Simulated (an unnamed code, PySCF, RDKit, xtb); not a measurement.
# Solving CH8GeSSi, step by step

Task: start from the formula CH8GeSSi, draw up candidate structures, narrow them down in stages, and characterise the one that lies lowest at 298.15 K.

Plan: many cheap relaxations first (GFN2-xTB), then density-functional screening, relaxation at B3LYP-D3(BJ)/def2-SVP, vibrations and a final energy. The numbers are computed, not measured.

4 further runs of the same task are left out: 4 set aside as unsound or not needed.

**1. Drawing up candidates**

A program enumerates the bonding patterns with one Lewis structure each (two rings at most, one unusual centre or charged pair), with their diastereomers. O–O, O–halogen and N–halogen bonds and N–N–N chains are not drawn. That gives 55 candidates.

c010 [SiH2]=[SH][CH2][GeH3]; c018 C/[SH]=[SiH]/[GeH3]; c024 S[SiH2][CH2][GeH3]; c064 [CH3][GeH2][S][SiH3]; c081 [SiH3]/[SH]=[CH]/[GeH3]; c094 CS[SiH2][GeH3]; c118 C/[SH]=[GeH]\[SiH3]; c121 [SiH3][C@H](S)[GeH3]; c125 [SiH3]C[SH]=[GeH2]; c139 [SiH3][S@@H]1[CH2][GeH2]1; c146 [SiH3]/C=[SH]\[GeH3]; c155 C[Si@H](S)[GeH3]; c218 [CH3][GeH2][SH]=[SiH2]; c241 C[SiH2][S][GeH3]; c248 C[SiH2][GeH-][SH2+]; c254 [CH3][Ge-]([SiH3])[SH2+]; c260 [CH2]=[Ge@H-]([SiH3])[SH2+]; c273 SC[SiH2][GeH3]; c314 [SiH3][CH2][GeH-][SH2+]; c335 C#[S@H]([SiH3])[GeH3]; c340 C=[SH][SiH2][GeH3]; c373 C=[S@H]([SiH3])=[GeH2]; c395 [CH3]/[GeH]=[SH]/[SiH3]; c448 C/[SiH]=[SH]\[GeH3]; c475 [CH3][GeH2][SiH2]S; c482 C[S][GeH2][SiH3]; c540 C/[SiH]=[SH]/[GeH3]; c587 C[Si-]([SH2+])[GeH3]; c590 C/[SH]=[SiH]\[GeH3]; c610 [SiH3]/[SH]=[CH]\[GeH3]; c619 [CH3][GeH2][SiH-][SH2+]; c630 C[SiH2][SH]=[GeH2]; c636 C[SiH2][GeH2][SH]; c640 [CH3]/[GeH]=[SH]\[SiH3]; c713 [SiH3][CH2][GeH2][SH]; c742 C[S@H](=[SiH2])=[GeH2]; c761 C[S@H](#[SiH])[GeH3]; c769 C[S@H]([SiH3])#[GeH]; c771 [GeH3][S@@H]1C[SiH2]1; c793 [SH2+][SiH-][CH2][GeH3]; and 15 more.

Candidates are built by distance geometry, with a force field where one applies, in up to four conformers (letters a to d). 2 starts with atoms placed at random are added, to find patterns that the rules miss.

**2. First filter: tight binding**

All 79 starts are relaxed the same way. One of them, c121a (enumerated, embedded by distance geometry and UFF), in full:

The input, start.xyz:

```xyz
12
c121a
C      1.242606    -0.730194    -1.216383
Ge     2.930759    -1.251418    -2.152565
S      1.594217    -0.080390     0.379395
Si     0.327959     0.571456    -2.255417
H     -0.924773     1.000669    -1.574251
H      0.046535     0.023653    -3.631888
H      1.189851     1.781237    -2.420060
H      0.554529    -1.614964    -1.149672
H      2.448899     0.963755    -0.045931
H      3.594569    -2.324076    -1.330525
H      3.811088    -0.034722    -2.309058
H      2.539927    -1.844431    -3.572771
```

Started as:

```bash
xtb start.xyz --gfn 2 --opt
```

Log, shortened:

```text
* xtb version 6.7.1
[...]
          :  # basis functions                  42          :
[...]
          :  # electrons                        26          :
[...]
          :  Hamiltonian                  GFN2-xTB          :
[...]
          :  net charge                          0          :
          :  unpaired electrons                  0          :
[...]
   *** convergence criteria satisfied after 13 iterations ***
[...]
   *** GEOMETRY OPTIMIZATION CONVERGED AFTER 10 ITERATIONS ***
[...]
   *** convergence criteria satisfied after 3 iterations ***
[...]
         ::                     SUMMARY                     ::
         :::::::::::::::::::::::::::::::::::::::::::::::::::::
         :: total energy             -13.093048262970 Eh    ::
         :: gradient norm              0.000462661722 Eh/a0 ::
         :: HOMO-LUMO gap              3.918442015424 eV    ::
         ::.................................................::
         :: SCC energy               -13.191312167681 Eh    ::
         :: -> isotropic ES            0.015572312059 Eh    ::
         :: -> anisotropic ES          0.002439156030 Eh    ::
         :: -> anisotropic XC          0.005029846526 Eh    ::
         :: -> dispersion             -0.009155004607 Eh    ::
         :: repulsion energy           0.098263904711 Eh    ::
         :: add. restraining           0.000000000000 Eh    ::
         :: total charge              -0.000000000000 e     ::
         :::::::::::::::::::::::::::::::::::::::::::::::::::::
[...]
        13        2.0000           -0.3616646              -9.8414 (HOMO)
        14                         -0.2176645              -5.9230 (LUMO)
[...]
          | TOTAL ENERGY              -13.093048262970 Eh   |
          | GRADIENT NORM               0.000462661722 Eh/α |
          | HOMO-LUMO GAP               3.918442015424 eV   |
           -------------------------------------------------
[...]
```

**3. The minima found**

75 of the 79 relaxations converged; 3 ended on a minimum already found. 72 distinct structures remain, the lowest 22 here:

```tsv
label	start	SMILES after	spin	energy (kcal/mol)	note
c064a	drawn	[CH3][GeH2][S][SiH3]	singlet	0.0	
c241b	drawn	C[SiH2][S][GeH3]	singlet	2.4	
c241a	drawn	C[SiH2][S][GeH3]	singlet	2.6	
c855a	drawn	[CH3][Ge@H]([SiH3])[SH]	singlet	12.5	
c630a	drawn	[CH3][SiH2][S][GeH].[H][H] ‡	singlet	12.9	fell apart
c636b	drawn	C[SiH2][GeH2][SH]	singlet	14.0	
c636a	drawn	C[SiH2][GeH2][SH]	singlet	14.2	
c482b	drawn	C[S][GeH2][SiH3]	singlet	15.7	
c482a	drawn	C[S][GeH2][SiH3]	singlet	16.2	
c475b	drawn	[CH3][GeH2][SiH2]S	singlet	17.5	
c950a	drawn	[CH3][S]([SiH3])[GeH2] ‡	singlet	17.5	
c475a	drawn	[CH3][GeH2][SiH2]S	singlet	17.7	
c094b	drawn	CS[SiH2][GeH3]	singlet	19.0	
c929a	drawn	CS[SiH2][GeH3]	singlet	19.3	bonds changed
c155a	drawn	C[Si@H](S)[GeH3]	singlet	20.1	
c640a	drawn	[CH3][GeH][SH][SiH3] ‡	singlet	20.2	
c395a	drawn	[CH3][GeH][SH][SiH3] ‡	singlet	20.2	
c713a	drawn	[SiH3][CH2][GeH2][SH]	singlet	20.5	
c713b	drawn	[SiH3][CH2][GeH2][SH]	singlet	20.6	
c975b	drawn	[SiH3]C[S][GeH3]	singlet	24.5	
c975a	drawn	[SiH3]C[S][GeH3]	singlet	24.7	
c024b	drawn	S[SiH2][CH2][GeH3]	singlet	25.3
```

‡ marks the bonded skeleton alone, with all bonds drawn single: no Lewis structure was assigned that passes a check against the bond lengths.

**4. Screening with a density functional**

A choice of the minima (the low ones first, few conformers of a pattern, up to a cap) and the lowest that fell apart get a single point at r2SCAN-D4/def2-SVP on the tight-binding geometry, and one at HF/STO-3G for comparison. The lowest singlets are also tried as triplets at the same geometry (label ending in t). Within 30 kcal/mol but not screened, among others: c713a, c713b, c975b, c975a, c024b, c024a, c872b, c872a. The first, c064a:

The input, input.yaml:

```yaml
basis:
  gaussian:
    orbitals: def2-SVP
crystal:
  periodic: [false, false, false]
  atoms:
    - {symbol: C, position_ang: [2.204254, -0.327956, -0.725279]}
    - {symbol: Ge, position_ang: [1.994220, 1.240686, 0.455058]}
    - {symbol: S, position_ang: [-0.098514, 1.508968, 1.124042]}
    - {symbol: Si, position_ang: [-0.316685, -0.169156, 2.444137]}
    - {symbol: H, position_ang: [1.496593, -0.272435, -1.548514]}
    - {symbol: H, position_ang: [2.026039, -1.252342, -0.181430]}
    - {symbol: H, position_ang: [3.208726, -0.359051, -1.136086]}
    - {symbol: H, position_ang: [2.903165, 1.133724, 1.663927]}
    - {symbol: H, position_ang: [2.341797, 2.524854, -0.255295]}
    - {symbol: H, position_ang: [-0.244464, -1.405498, 1.668846]}
    - {symbol: H, position_ang: [-1.631121, 0.050801, 3.019716]}
    - {symbol: H, position_ang: [0.757953, -0.130223, 3.432473]}
hamiltonian:
  xc: r2scan
  dispersion: d4
scf:
  lower_state_search: "off"
```

Started as:

```bash
dft run input.yaml --threads 2 --pin off --max-ram 4350MiB --events-out events.jsonl --progress --plain --runs-dir runs
```

Log, shortened:

```text
Warning: RAYON_NUM_THREADS=2 ignored (pool sized by the plan → 2); use --threads N
Functional definition: r2SCAN
  name "r2SCAN"
[...]
1374 factors; their error is unknown
[...]
mean field -76383.79790015 eV, -2807.0527980329 hartree, gradient 3.9e-6 eV, S^2 0.000000; 0 other end points of the search recorded, 0 dependent functions left out
reference -76383.79791148 eV, -2807.0527984489 hartree; 38, 38 occupied and 84, 84 virtual orbitals, 1374 factors
Total energy: -76383.87143203 eV, -2807.0555002796 hartree
Checks for a lower state left out: stability, starts, cluster_reference, orbital_swaps, neighbouring_geometries, increment
```

Run time: 2.8 s. Hardware: 2 threads of Arm Neoverse V1, shared host.

Relative energies in kcal/mol, each column from its lowest structure that stays in one piece:

```tsv
label	SMILES	spin	GFN2-xTB	HF/STO-3G	r2SCAN-D4/def2-SVP
c241a	C[SiH2][S][GeH3]	singlet	2.6	0.0	0.0
c241b	C[SiH2][S][GeH3]	singlet	2.4	0.8	0.3
c064a	[CH3][GeH2][S][SiH3]	singlet	0.0	4.1	3.3
c155a	C[Si@H](S)[GeH3]	singlet	20.1	7.1	8.8
c636b	C[SiH2][GeH2][SH]	singlet	14.0	9.6	10.4
c636a	C[SiH2][GeH2][SH]	singlet	14.2	9.6	10.9
c475b	[CH3][GeH2][SiH2]S	singlet	17.5	11.8	12.5
c475a	[CH3][GeH2][SiH2]S	singlet	17.7	11.8	12.9
c855a	[CH3][Ge@H]([SiH3])[SH]	singlet	12.5	12.1	13.3
c094b	CS[SiH2][GeH3]	singlet	19.0	14.5	23.0
c929a	CS[SiH2][GeH3]	singlet	19.3	15.8	23.2
c482a	C[S][GeH2][SiH3]	singlet	16.2	16.6	24.0
c482b	C[S][GeH2][SiH3]	singlet	15.7	17.6	24.4
c630a	[CH3][SiH2][S][GeH].[H][H] ‡	singlet	12.9	83.5	30.7
c395a	[CH3][GeH][SH][SiH3] ‡	singlet	20.2	76.0	44.4
c640a	[CH3][GeH][SH][SiH3] ‡	singlet	20.2	78.6	45.8
c950a	[CH3][S]([SiH3])[GeH2] ‡	singlet	17.5	85.7	46.8
c241at	C[SiH2][S][GeH3]	triplet	–	–	128.6
c064at	[CH3][GeH2][S][SiH3]	triplet	–	–	130.1
```

‡ marks the bonded skeleton alone, with all bonds drawn single: no Lewis structure was assigned that passes a check against the bond lengths.

Measured from c241a, GFN2-xTB misplaces c950a by 32 kcal/mol against r2SCAN-D4/def2-SVP, so minima dropped on its energies alone could hide the lowest isomer.

**5. Refinement at B3LYP-D3(BJ)/def2-SVP**

6 candidates are relaxed at B3LYP-D3(BJ)/def2-SVP (chosen among the lowest in one piece). The first, c241a:

The input, input.yaml:

```yaml
crystal:
  periodic: [false, false, false]
  atoms:
    - {symbol: C, position_ang: [0.200487, -0.296559, -1.221404]}
    - {symbol: Ge, position_ang: [-1.271711, 3.725591, 1.354413]}
    - {symbol: S, position_ang: [-1.375442, 2.393596, -0.379892]}
    - {symbol: Si, position_ang: [0.147569, 0.959766, 0.186649]}
    - {symbol: H, position_ang: [-0.762000, -0.782522, -1.353221]}
    - {symbol: H, position_ang: [0.939527, -1.064687, -1.018002]}
    - {symbol: H, position_ang: [0.458874, 0.177261, -2.164117]}
    - {symbol: H, position_ang: [-0.252757, 0.361077, 1.461637]}
    - {symbol: H, position_ang: [1.409346, 1.686678, 0.341323]}
    - {symbol: H, position_ang: [-2.280797, 4.809673, 1.143014]}
    - {symbol: H, position_ang: [0.094114, 4.337583, 1.497519]}
    - {symbol: H, position_ang: [-1.579502, 2.996279, 2.632703]}
basis:
  gaussian:
    orbitals: def2-SVP
scf:
  lower_state_search: off
hamiltonian:
  xc: {name: B3LYP}
  dispersion: d3bj
relax:
  f_tol: 0.003
```

Started as:

```bash
dft run input.yaml --threads 2 --pin off --max-ram 4350MiB --events-out events.jsonl --progress --plain --runs-dir runs
```

Log, shortened:

```text
Warning: RAYON_NUM_THREADS=2 ignored (pool sized by the plan → 2); use --threads N
[...]
Functional definition: B3LYP
  name "B3LYP"
[...]
1289 factors; integrals over basis functions are off by at most 3.9e-4 eV
[...]
mean field -76388.53141727 eV, -2807.2267515785 hartree, gradient 2.2e-6 eV, S^2 0.000000; 0 other end points of the search recorded, 0 dependent functions left out
[...]
Atom 8 at     1.437874     1.644418     0.330098 Å, force    -0.000297     0.000261     0.000423 eV/Å
Atom 9 at    -2.327381     4.865421     1.138319 Å, force    -0.000215     0.000591     0.000313 eV/Å
Atom 10 at     0.132070     4.378596     1.501113 Å, force     0.000500    -0.000425    -0.000406 eV/Å
Atom 11 at    -1.608529     2.985797     2.677176 Å, force    -0.000016    -0.000664    -0.000030 eV/Å
Dipole moment:     0.137716    -0.087373     0.101243 e Å
Checks for a lower state left out: stability, starts, cluster_reference, orbital_swaps, neighbouring_geometries, increment
```

It took 22 s on 2 threads of Arm Neoverse V1, shared host.

Energy change by step (eV): 0.0000, -0.1092, -0.1161, -0.1165, -0.1165, -0.1165, -0.1165.

After the run. Bond lengths: Ge2–S3 2.249 Å, C1–Si4 1.877 Å, S3–Si4 2.164 Å, C1–H5 1.101 Å, C1–H6 1.102 Å, C1–H7 1.101 Å, Si4–H8 1.493 Å, Si4–H9 1.493 Å, Ge2–H10 1.538 Å, Ge2–H11 1.542 Å, Ge2–H12 1.542 Å. Some angles: Ge2–S3–Si4 99.6°, C1–Si4–S3 107.2°, S3–Ge2–H10 105.5°, S3–Ge2–H11 110.1°, S3–Ge2–H12 110.1°, C1–Si4–H8 111.0°, C1–Si4–H9 111.0°, S3–Si4–H8 110.0°, S3–Si4–H9 110.0°, Si4–C1–H5 110.7°.

**6. After refinement**

```tsv
label	spin	r2SCAN-D4/def2-SVP (kcal/mol)	B3LYP-D3(BJ)/def2-SVP, relaxed (kcal/mol)	time
c241b	singlet	0.3	0.0	68 s
c241a	singlet	0.0	0.1	22 s
c064a	singlet	3.3	2.7	74 s
c155a	singlet	8.8	8.0	46 s
c636b	singlet	10.4	9.6	39 s
c636a	singlet	10.9	10.0	68 s
```

c241b: Bond lengths: Ge2–S3 2.249 Å, C1–Si4 1.881 Å, S3–Si4 2.165 Å, C1–H5 1.103 Å, C1–H6 1.102 Å, C1–H7 1.101 Å, Si4–H8 1.490 Å, Si4–H9 1.493 Å, Ge2–H10 1.543 Å, Ge2–H11 1.543 Å, Ge2–H12 1.538 Å. Some angles: Ge2–S3–Si4 99.8°, C1–Si4–S3 112.3°, S3–Ge2–H10 110.8°, S3–Ge2–H11 109.6°, S3–Ge2–H12 105.9°, C1–Si4–H8 110.9°, C1–Si4–H9 109.7°, S3–Si4–H8 104.6°, S3–Si4–H9 109.9°, Si4–C1–H5 110.4°.

c241a: Bond lengths: Ge2–S3 2.249 Å, C1–Si4 1.877 Å, S3–Si4 2.164 Å, C1–H5 1.101 Å, C1–H6 1.102 Å, C1–H7 1.101 Å, Si4–H8 1.493 Å, Si4–H9 1.493 Å, Ge2–H10 1.538 Å, Ge2–H11 1.542 Å, Ge2–H12 1.542 Å. Some angles: Ge2–S3–Si4 99.6°, C1–Si4–S3 107.2°, S3–Ge2–H10 105.5°, S3–Ge2–H11 110.1°, S3–Ge2–H12 110.1°, C1–Si4–H8 111.0°, C1–Si4–H9 111.0°, S3–Si4–H8 110.0°, S3–Si4–H9 110.0°, Si4–C1–H5 110.7°.

c064a: Bond lengths: C1–Ge2 1.960 Å, Ge2–S3 2.262 Å, S3–Si4 2.153 Å, C1–H5 1.099 Å, C1–H6 1.099 Å, C1–H7 1.101 Å, Ge2–H8 1.545 Å, Ge2–H9 1.541 Å, Si4–H10 1.493 Å, Si4–H11 1.488 Å, Si4–H12 1.492 Å. Some angles: C1–Ge2–S3 110.1°, Ge2–S3–Si4 99.4°, C1–Ge2–H8 111.1°, C1–Ge2–H9 111.7°, S3–Ge2–H8 108.6°, S3–Ge2–H9 104.6°, Ge2–C1–H5 109.6°, Ge2–C1–H6 110.1°, Ge2–C1–H7 110.1°, S3–Si4–H10 111.7°.

c155a: Bond lengths: C1–Si4 1.885 Å, Ge2–Si4 2.392 Å, S3–Si4 2.171 Å, C1–H5 1.102 Å, C1–H6 1.101 Å, C1–H7 1.103 Å, Si4–H8 1.494 Å, S3–H9 1.355 Å, Ge2–H10 1.542 Å, Ge2–H11 1.544 Å, Ge2–H12 1.545 Å. Some angles: C1–Si4–Ge2 111.3°, C1–Si4–S3 111.6°, Ge2–Si4–S3 105.0°, C1–Si4–H8 109.3°, Ge2–Si4–H8 109.6°, S3–Si4–H8 109.9°, Si4–C1–H5 110.7°, Si4–C1–H6 110.5°, Si4–C1–H7 110.6°, Si4–Ge2–H10 111.6°.

**7. Harmonic analysis of the finalists**

The lowest few in one piece go on as finalists (c636b, c636a drop out). Harmonic vibrations at B3LYP-D3(BJ)/def2-SVP test each finalist and give the zero-point energy and the thermal terms. The first, c241b:

The input, input.yaml:

```yaml
crystal:
  periodic: [false, false, false]
  atoms:
    - {symbol: C, position_ang: [0.930589, 1.715265, 0.402417]}
    - {symbol: Ge, position_ang: [2.724065, -0.176733, -2.475179]}
    - {symbol: S, position_ang: [3.769711, 1.490431, -1.386161]}
    - {symbol: Si, position_ang: [2.055428, 2.661156, -0.770784]}
    - {symbol: H, position_ang: [0.104496, 2.359673, 0.746059]}
    - {symbol: H, position_ang: [0.491113, 0.834224, -0.091504]}
    - {symbol: H, position_ang: [1.494670, 1.368948, 1.282258]}
    - {symbol: H, position_ang: [2.637775, 3.856576, -0.099535]}
    - {symbol: H, position_ang: [1.281021, 3.096353, -1.970460]}
    - {symbol: H, position_ang: [2.095409, -1.171678, -1.478012]}
    - {symbol: H, position_ang: [1.620243, 0.409003, -3.379806]}
    - {symbol: H, position_ang: [3.806347, -0.878510, -3.312515]}
basis:
  gaussian:
    orbitals: def2-SVP
total_charge: 0
hamiltonian:
  xc: {name: B3LYP}
  dispersion: d3bj
scf:
  lower_state_search: "off"
phonons: {}
```

Started as:

```bash
dft run input.yaml --threads 2 --pin off --max-ram 4350MiB --events-out events.jsonl --progress --plain --runs-dir runs
```

Log, shortened:

```text
Warning: RAYON_NUM_THREADS=2 ignored (pool sized by the plan → 2); use --threads N
[... 2 set-up lines as earlier in the session ...]
[...]
1293 factors; integrals over basis functions are off by at most 2.8e-4 eV
[...]
mean field -76388.63978605 eV, -2807.2307340577 hartree, gradient 1.8e-6 eV, S^2 0.000000; 0 other end points of the search recorded, 0 dependent functions left out
[...]
Atom 11 at     3.806347    -0.878510    -3.312515 Å, force    -0.000024     0.000333     0.000224 eV/Å
Dipole moment:    -0.328583    -0.139468     0.038377 e Å
Vibrations: 32.64 76.59 111.54 174.05 203.95 384.00 478.50 485.72 570.35 574.59 680.64 686.36 738.26 834.28 869.92 885.24 888.79 913.99 945.95 1271.07 1430.63 1434.67 2125.41 2127.96 2155.21 2211.74 2234.46 3031.49 3121.80 3133.58 cm⁻¹, zero-point energy 2.158154 eV
Checks for a lower state left out: stability, starts, cluster_reference, orbital_swaps, neighbouring_geometries, increment
```

Wall time 3.3 min (2 threads of Arm Neoverse V1, shared host).

**8. Thermal terms of the finalists**

At 298.15 K and 1 atm, ideal gas, rigid rotor and harmonic oscillator:

```tsv
label	SMILES	spin	point group	lowest mode (cm⁻¹)	zero-point (kcal/mol)	G − E (kcal/mol)
c241b	C[SiH2][S][GeH3]	singlet	C1	33	49.8	27.7
c241a	C[SiH2][S][GeH3]	singlet	Cs	29	49.7	27.9
c064a	[CH3][GeH2][S][SiH3]	singlet	C1	32	49.8	27.7
c155a	C[Si@H](S)[GeH3]	singlet	C1	63	49.1	27.0
```

Chiral structures get −RT ln 2 for their mirror image.

**9. Last filter: a higher level**

Each finalist gets a single point at CCSD(T)/def2-SVP + MP2/def2-TZVPP - MP2/def2-SVP.

c241b, CCSD(T)/def2-SVP:

Edit input.yaml of step 7 so:

```diff
@@ -18,8 +18,4 @@
     orbitals: def2-SVP
-total_charge: 0
-hamiltonian:
-  xc: {name: B3LYP}
-  dispersion: d3bj
-scf:
-  lower_state_search: "off"
-phonons: {}
+correlation:
+  method: ccsd_t
+  frozen_orbitals: {S: 5, Si: 5, H: 0, C: 1, Ge: 9}
```

Started as:

```bash
dft run input.yaml --threads 2 --pin off --max-ram 4350MiB --events-out events.jsonl --progress --plain --runs-dir runs
```

Log, shortened:

```text
Warning: RAYON_NUM_THREADS=2 ignored (pool sized by the plan → 2); use --threads N
Functional definition: HF
  name "HF"
[...]
1200 factors; integrals over basis functions are off by at most 1.2e-3 eV
[...]
mean field -76298.00556525 eV, -2803.8999878773 hartree, gradient 2.8e-6 eV, S^2 0.000000; 0 other end points of the search recorded, 0 dependent functions left out
20 core orbitals not correlated: weight in the atoms' cores, before any rotation towards them, 1.000 or more for the frozen orbitals, at most 0.000 for the correlated occupied ones
reference -76298.00556525 eV, -2803.8999878773 hartree; 18, 18 occupied and 84, 84 virtual orbitals, 1200 factors
second order -16.66754487 eV of doubles, -0.00000000 eV of singles
cycle   1  -17.54544129 eV  change   -8.8e-1 eV  update   9.8e-2
[...]
cycle   8  -18.20050183 eV  change   -1.6e-5 eV  update   2.7e-5
perturbative correction -0.52617157 eV, -0.0193364486 hartree
Total energy: -76316.73223865 eV, -2804.5881804314 hartree
```

Wall time 16 s (2 threads of Arm Neoverse V1, shared host); peak memory 0.61 GiB.

**10. c241b at MP2/def2-TZVPP**

The input, input.yaml:

```yaml
crystal:
  periodic: [false, false, false]
  atoms:
    - symbol: C
      position_ang: [0.930589, 1.715265, 0.402417]
    - symbol: Ge
      position_ang: [2.724065, -0.176733, -2.475179]
    - symbol: S
      position_ang: [3.769711, 1.490431, -1.386161]
    - symbol: Si
      position_ang: [2.055428, 2.661156, -0.770784]
    - symbol: H
      position_ang: [0.104496, 2.359673, 0.746059]
    - symbol: H
      position_ang: [0.491113, 0.834224, -0.091504]
    - symbol: H
      position_ang: [1.494670, 1.368948, 1.282258]
    - symbol: H
      position_ang: [2.637775, 3.856576, -0.099535]
    - symbol: H
      position_ang: [1.281021, 3.096353, -1.970460]
    - symbol: H
      position_ang: [2.095409, -1.171678, -1.478012]
    - symbol: H
      position_ang: [1.620243, 0.409003, -3.379806]
    - symbol: H
      position_ang: [3.806347, -0.878510, -3.312515]
basis:
  gaussian:
    orbitals: def2-TZVPP
correlation:
  method: mp2
  frozen_orbitals: {S: 5, Si: 5, H: 0, C: 1, Ge: 9}
```

Started as:

```bash
dft run input.yaml --threads 2 --pin off --max-ram 4350MiB --events-out events.jsonl --progress --plain --runs-dir runs
```

Log, shortened:

```text
Warning: RAYON_NUM_THREADS=2 ignored (pool sized by the plan → 2); use --threads N
[... 2 set-up lines as earlier in the session ...]
[...]
1594 factors; integrals over basis functions are off by at most 8.8e-4 eV
[...]
mean field -76313.01793195 eV, -2804.4516821779 hartree, gradient 2.3e-6 eV, S^2 0.000000; 0 other end points of the search recorded, 0 dependent functions left out
20 core orbitals not correlated: weight in the atoms' cores, before any rotation towards them, 1.000 or more for the frozen orbitals, at most 0.000 for the correlated occupied ones
reference -76313.01793195 eV, -2804.4516821779 hartree; 18, 18 occupied and 237, 237 virtual orbitals, 1594 factors
second order -20.31024676 eV of doubles, -0.00000000 eV of singles
Total energy: -76333.32817871 eV, -2805.1980699794 hartree
```

Run time: 9 s. Hardware: 2 threads of Arm Neoverse V1, shared host; peak memory 0.73 GiB.

(Part 1 of 2 ends here.)
